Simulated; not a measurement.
# O2Ti (titanium dioxide): a chain of runs

Aim: a series of 8 runs (revPBE0-D3(BJ)-ATM/def2-TZVP, U-revPBE0-D3(BJ)-ATM/def2-TZVP) of O2Ti (titanium dioxide). 

The results are computed with an electronic-structure code.

## (1) The structure to begin with

O2Ti: 3 atoms, total charge 0, spin state singlet. As SMILES, `[O]=[Ti]=[O]`. The coordinates come from a PBE0-D4/def2-TZVP relaxation.

Bond lengths: O1–Ti2 1.628 Å, Ti2–O3 1.628 Å. Angles: O1–Ti2–O3 111.8°.

## (2) The energy at revPBE0-D3(BJ)-ATM/def2-TZVP (run 1)

run.yaml

```yaml
basis:
  gaussian:
    orbitals: def2-TZVP
crystal:
  periodic: [false, false, false]
  atoms:
    - {symbol: O, position_ang: [0.921000, 0.928800, 0.444600]}
    - {symbol: Ti, position_ang: [0.135000, -0.492000, 0.331600]}
    - {symbol: O, position_ang: [-1.056100, -0.436800, -0.776200]}
magnetization:
  spin_polarized: false
  initial_magnetization: 0
hamiltonian:
  xc: {name: revPBE0}
  dispersion: d3bjatm
output: {orbitals: {seedname: orbitals}}
```

The run is started by

```console
$ dft run run.yaml --threads 1 --pin off --max-ram 2610MiB --events-out events.jsonl --progress --plain --runs-dir runs
```

What it wrote:

```text
Warning: RAYON_NUM_THREADS=1 ignored (pool sized by the plan → 1); use --threads N
Functional definition: revPBE0
  name "revPBE0"
  parameter a = 0.25
  parameter kappa = 1.245
  parameter beta = 0.06672455060314922
  exchange = (1 - a)*pbe_x(kappa = kappa, mu = beta*pi^2/3) + a*exact_x
  correlation = pbe_c(beta = beta)
768 factors; their error is unknown
mean field evaluation 1: about -27187.8497 eV, gradient 1.0e2 eV
mean field evaluation 2: about -26698.7470 eV, gradient 5.1e2 eV
mean field evaluation 4: about -27205.5634 eV, gradient 2.4e1 eV
mean field evaluation 8: about -27206.4411 eV, gradient 4.1e-1 eV
mean field evaluation 16: about -27206.5780 eV, gradient 6.4e-5 eV
mean field -27206.57798249 eV, -999.8232995755 hartree, gradient 6.4e-5 eV, S^2 0.000000; 0 other end points of the search recorded, 0 dependent functions left out
reference -27206.57802861 eV, -999.8233012706 hartree; 19, 19 occupied and 88, 88 virtual orbitals, 768 factors
Total energy: -27206.65873742 eV, -999.8262672644 hartree
```

Wall time 2.3 s (1 thread of Arm Neoverse V1, shared host); peak memory 0.17 GiB.

## (3) A single-point energy at U-revPBE0-D3(BJ)-ATM/def2-TZVP (fill excite 0 0, maximum overlap yes) (run 2)

job.yaml

```yaml
crystal:
  periodic: [false, false, false]
  atoms:
    - {symbol: O, position_ang: [0.921000, 0.928800, 0.444600]}
    - {symbol: Ti, position_ang: [0.135000, -0.492000, 0.331600]}
    - {symbol: O, position_ang: [-1.056100, -0.436800, -0.776200]}
basis:
  gaussian:
    orbitals: def2-TZVP
    initial_orbitals: start.molden
    maximum_overlap: true
magnetization:
  spin_polarized: true
  initial_magnetization: 0
hamiltonian:
  xc: {name: revPBE0}
  dispersion: d3bjatm
output: {orbitals: {seedname: orbitals}}
```

The run is started by

```console
$ dft run job.yaml --threads 1 --pin off --max-ram 2610MiB --events-out events.jsonl --progress --plain --runs-dir runs
```

What it wrote (excerpt; [...] marks lines left out):

```text
Warning: RAYON_NUM_THREADS=1 ignored (pool sized by the plan → 1); use --threads N
Functional definition: revPBE0
  name "revPBE0"
[...]
768 factors; their error is unknown
[...]
mean field -27204.31591568 eV, -999.7401701537 hartree, gradient 6.8e-6 eV, S^2 1.062947; 0 other end points of the search recorded, 0 dependent functions left out
reference -27204.31597086 eV, -999.7401721813 hartree; 19, 19 occupied and 88, 88 virtual orbitals, 768 factors
Total energy: -27204.39667966 eV, -999.7431381751 hartree
Checks for a lower state left out: stability, starts, cluster_reference, orbital_swaps, neighbouring_geometries, increment
```

It took 27 s on 1 thread of Arm Neoverse V1, shared host; peak memory 0.25 GiB.

Runs 3 to 7 aren't shown in full; the table further down has their settings and results.

## (4) The doublet cation: a single-point energy at U-revPBE0-D3(BJ)-ATM/def2-TZVP (run 8)

molecule.yaml

```yaml
crystal:
  periodic: [false, false, false]
  atoms:
    - symbol: O
      position_ang: [0.921000, 0.928800, 0.444600]
    - symbol: Ti
      position_ang: [0.135000, -0.492000, 0.331600]
    - symbol: O
      position_ang: [-1.056100, -0.436800, -0.776200]
basis:
  gaussian:
    orbitals: def2-TZVP
total_charge: 1
magnetization:
  spin_polarized: true
  initial_magnetization: 1
hamiltonian:
  xc: {name: revPBE0}
  dispersion: d3bjatm
```

The run is started by

```console
$ dft run molecule.yaml --threads 1 --pin off --max-ram 2610MiB --events-out events.jsonl --progress --plain --runs-dir runs
```

What it wrote:

```text
Warning: RAYON_NUM_THREADS=1 ignored (pool sized by the plan → 1); use --threads N
Functional definition: revPBE0
  name "revPBE0"
  parameter a = 0.25
  parameter kappa = 1.245
  parameter beta = 0.06672455060314922
  exchange = (1 - a)*pbe_x(kappa = kappa, mu = beta*pi^2/3) + a*exact_x
  correlation = pbe_c(beta = beta)
768 factors; their error is unknown
mean field evaluation 1: about -27171.8542 eV, gradient 8.4e1 eV
mean field evaluation 2: about -26650.8512 eV, gradient 3.7e2 eV
mean field evaluation 4: about -27195.3345 eV, gradient 2.3e1 eV
mean field evaluation 8: about -27196.8802 eV, gradient 2.0e-1 eV
mean field evaluation 16: about -27197.0175 eV, gradient 7.7e-4 eV
mean field evaluation 32: about -27196.1518 eV, gradient 5.5e0 eV
mean field -27197.01745974 eV, -999.4719568450 hartree, gradient 8.7e-6 eV, S^2 0.824934; 3 other end points of the search recorded, 0 dependent functions left out
reference -27197.01749051 eV, -999.4719579758 hartree; 19, 18 occupied and 88, 89 virtual orbitals, 768 factors
Total energy: -27197.09819932 eV, -999.4749239696 hartree
```

Wall time 7.5 s (1 thread of Arm Neoverse V1, shared host); peak memory 0.22 GiB.

## (5) Overview of the runs

```
run                                                                  level  maximum overlap        fill       partner  energy (Eh)  dispersion energy (kJ/mol)  wall time
  1                                           revPBE0-D3(BJ)-ATM/def2-TZVP                –           –          base  -999.826267                       -7.79      2.3 s
  2  U-revPBE0-D3(BJ)-ATM/def2-TZVP (fill excite 0 0, maximum overlap yes)              yes  excite 0 0       excited  -999.743138                       -7.79       27 s
  3                                         U-revPBE0-D3(BJ)-ATM/def2-TZVP                –           –       triplet  -999.741348                       -7.79       12 s
  4  U-revPBE0-D3(BJ)-ATM/def2-TZVP (fill excite 1 1, maximum overlap yes)              yes  excite 1 1       excited  -999.699249                       -7.79       20 s
  5      U-revPBE0-D3(BJ)-ATM/def2-TZVP (fill hole 1, maximum overlap yes)              yes      hole 1     core hole  -979.468250                       -7.79      100 s
  6      U-revPBE0-D3(BJ)-ATM/def2-TZVP (fill hole 0, maximum overlap yes)              yes      hole 0     core hole  -817.578827                       -7.79       59 s
  7     U-revPBE0-D3(BJ)-ATM/def2-TZVP (fill hole 17, maximum overlap yes)              yes     hole 17  valence hole  -999.435142                       -7.79       19 s
  8                                         U-revPBE0-D3(BJ)-ATM/def2-TZVP                –           –        cation  -999.474924                       -7.79      7.5 s
```

## (6) What came out

```
                                          quantity          value
               doublet cation, run 8: total energy  -999.47492 Eh
          doublet cation, run 8: dispersion energy   -7.79 kJ/mol
                       doublet cation, run 8: ⟨S²⟩          0.825
vertical ionisation energy (to the doublet cation)       9.561 eV
  vertical energy of the triplet above the singlet       2.311 eV
```

What this shows: The vertical ionisation energy comes to 9.56 eV (922 kJ/mol). −ε(HOMO) before ionisation, 7.17 eV, is 2.39 eV below this ionisation energy. At this shape the triplet lies 2.31 eV (53 kcal/mol) above the singlet. Spin contamination: run 2 ⟨S²⟩ = 1.06, run 4 ⟨S²⟩ = 1.05, run 5 ⟨S²⟩ = 1.39. All runs together took 4.1 min, the longest 100 s.
